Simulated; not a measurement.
# Al2Pt (fluorite type): the cost of one run

Program: an electronic-structure code. Level of theory: DFT, r2SCAN, all-electron LAPW, scalar-relativistic. These are calculated values, not measurements.

### 1 The system as given

It takes space group Fm-3m (No. 225, cubic). The conventional cell has a = 5.904 Å, b = 5.904 Å, c = 5.904 Å, α = 90.00°, β = 90.00°, γ = 90.00°. Pt (site symmetry m-3m) has 8 Al at 2.56 Å as nearest neighbours. Al (site symmetry -43m) has 4 Pt at 2.56 Å as nearest neighbours.

Coordinates:

```cif
data_structure
_symmetry_space_group_name_H-M 'P 1'
_symmetry_Int_Tables_number 1
_cell_length_a 4.1745
_cell_length_b 5.9037
_cell_length_c 4.1745
_cell_angle_alpha 90.000
_cell_angle_beta 90.000
_cell_angle_gamma 90.000
_cell_volume 102.88
loop_
_atom_site_label
_atom_site_type_symbol
_atom_site_fract_x
_atom_site_fract_y
_atom_site_fract_z
_atom_site_occupancy
Pt1 Pt 0.00000 0.00000 0.00000 1
Pt2 Pt 0.50000 0.50000 0.50000 1
Al1 Al 0.00000 0.25000 0.50000 1
Al2 Al 0.50000 0.75000 0.00000 1
Al3 Al 0.50000 0.25000 0.00000 1
Al4 Al 0.00000 0.75000 0.50000 1
```

Atoms are numbered in the order of the input: Pt1, Pt2, Al3, Al4, Al5, Al6.

### 2 Bulk in the slab's orientation, LAPW

input.yaml

```yaml
crystal:
  lattice:
    - [-2.9518264309, 2.9518264309, 0.0]
    - [0.0, 0.0, 5.9036528618]
    - [2.9518264309, 2.9518264309, 0.0]
  atoms:
    - { symbol: Pt, position: [0.0, 0.0, 0.0] }
    - { symbol: Pt, position: [0.5, 0.5, 0.5] }
    - { symbol: Al, position: [0.0, 0.25, 0.5] }
    - { symbol: Al, position: [0.5, 0.75, 0.0] }
    - { symbol: Al, position: [0.5, 0.25, 0.0] }
    - { symbol: Al, position: [0.0, 0.75, 0.5] }
kpoints:
  mp_grid: { grid: [9, 6, 9] }
scf:
  occupations: { method: fermi_dirac, width: 0.05 }
hamiltonian:
  xc: r2scan
  pseudopotentials: { kind: all_electron, lapw: { basis_error: 0.001 } }
output:
  forces: true
  stress: true
  eigenvalues: true
```

Run with:

```
$ dft run input.yaml --threads 2 --pin off --max-ram 4096MiB --backend cpu --events-out ev --progress --plain --runs-dir out
```

What time and memory should one allow on 2 threads of Intel Xeon 6975P-C (Granite Rapids), shared host?

About 32 s, with a peak of 1.2 GiB.
